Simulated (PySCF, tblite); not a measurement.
# C₅H₁₁F₃PSi+: geometry, infrared bands and NMR shifts

Wanted: the infrared bands and NMR shifts of C₅H₁₁F₃PSi+ (`FC(F)(F)[C@@H]1[PH2+]CC[C@@H]1[SiH3]`), by calculation.

Programs: tblite 0.8.0 and PySCF 2.14.0, with density-fitted response routines of our own. Each step states its level of theory. These are calculated values for one molecule in the gas phase, unless marked as measured. Atoms are numbered from 0 throughout.

## 1. The molecule as given

21 atoms, charge 1, multiplicity 1; geometry from: force field or distance geometry start.

Bonds of the start (Å): F0–C1 1.39, C1–F2 1.35, C1–F3 1.40, C1–C4 1.50, C4–P5 1.84, P5–C6 1.84, C6–C7 1.52, C7–C8 1.51, C8–Si9 1.83, C8–C4 1.49, C4–H10 1.10, P5–H11 1.40, P5–H12 1.41, C6–H13 1.09, C6–H14 1.12, C7–H15 1.09, C7–H16 1.11, C8–H17 1.12, Si9–H18 1.48, Si9–H19 1.45, Si9–H20 1.49.

## 2. Optimising the geometry with GFN2-xTB

What the job is given:

```
{"job": {"kind": "relax", "xc": "GFN2-xTB", "basis": "xTB"}, "charge": 1, "multiplicity": 1}
F     -2.242000    -2.080300    -0.313300
C     -0.902400    -1.714400    -0.365400
F     -0.478400    -1.501100    -1.629900
F     -0.244800    -2.810900     0.199500
C     -0.727300    -0.578600     0.602300
P     -1.767800     0.861700     0.127000
C     -0.433700     2.127600     0.117600
C      0.697600     1.211400    -0.309100
C      0.637800     0.028500     0.629000
Si     2.037400    -1.104400     0.287600
H     -1.060800    -0.872300     1.610600
H     -2.293800     0.725400    -1.158200
H     -2.726300     1.138000     1.126000
H     -0.636000     2.927800    -0.601400
H     -0.232200     2.495000     1.151000
H      1.621800     1.782900    -0.186400
H      0.461200     0.925200    -1.358700
H      0.785000     0.449500     1.651800
H      2.324300    -1.106300    -1.169200
H      1.930600    -2.431900     0.858900
H      3.240900    -0.455700     0.884400
```

Launch:

```sh
OMP_NUM_THREADS=1 python probes_run.py task.json out
```

One launch serves the whole session: the jobs run in the order shown.

**Question.** This job is followed by: GFN2-xTB harmonic vibrations, gas phase; GIAO PBE0/pcSseg-1 NMR shielding, non-relativistic, gas phase. What will the session give for the following? strongest single infrared mode (GFN2-xTB); zero-point energy (GFN2-xTB); ¹³C shifts against TMS (PBE0/pcSseg-1); ¹H shifts against TMS (PBE0/pcSseg-1); ¹⁹F shifts against CFCl3 (PBE0/pcSseg-1); ³¹P shifts against H3PO4 (PBE0/pcSseg-1); ²⁹Si shifts against TMS (PBE0/pcSseg-1).

**Answer**, as computed:

| quantity | value |
| --- | --- |
| strongest single infrared mode (GFN2-xTB) | 789 cm⁻¹, 294 km/mol |
| zero-point energy (GFN2-xTB) | 91.7 kcal/mol |
| ¹³C shifts against TMS (PBE0/pcSseg-1) | 133.0, 53.1, 36.9, 30.5, 23.9 ppm |
| ¹H shifts against TMS (PBE0/pcSseg-1) | 6.14, 5.91, 4.39, 4.10, 3.17, 2.96, 2.66, 2.43, 1.45 ppm |
| ¹⁹F shifts against CFCl3 (PBE0/pcSseg-1) | -70.8 ppm |
| ³¹P shifts against H3PO4 (PBE0/pcSseg-1) | -33.5 ppm |
| ²⁹Si shifts against TMS (PBE0/pcSseg-1) | -66.4 ppm |

In words: Over 110 steps the energy fell by 0.923 eV; of the bonded pairs, C8–Si9 changed most, 1.833 to 1.953 Å. No mode is imaginary among the 57: a minimum at this level. The strongest single mode, at 789 cm⁻¹, moves mainly H18 and H20. GFN2-xTB is a fitted tight-binding method: band positions and strengths are rough. Its intensities can rank the bands wrongly. At PBE0/pcSseg-1: The largest span, 211 ppm, is at P5, where the paramagnetic term is -617 ppm.

Wall-clock with 21 atoms in the input: PBE0/pcSseg-1 NMR shielding in PySCF, 60 s, on one thread of Arm Neoverse V1. The hosts were shared with other jobs, which can slow a run.
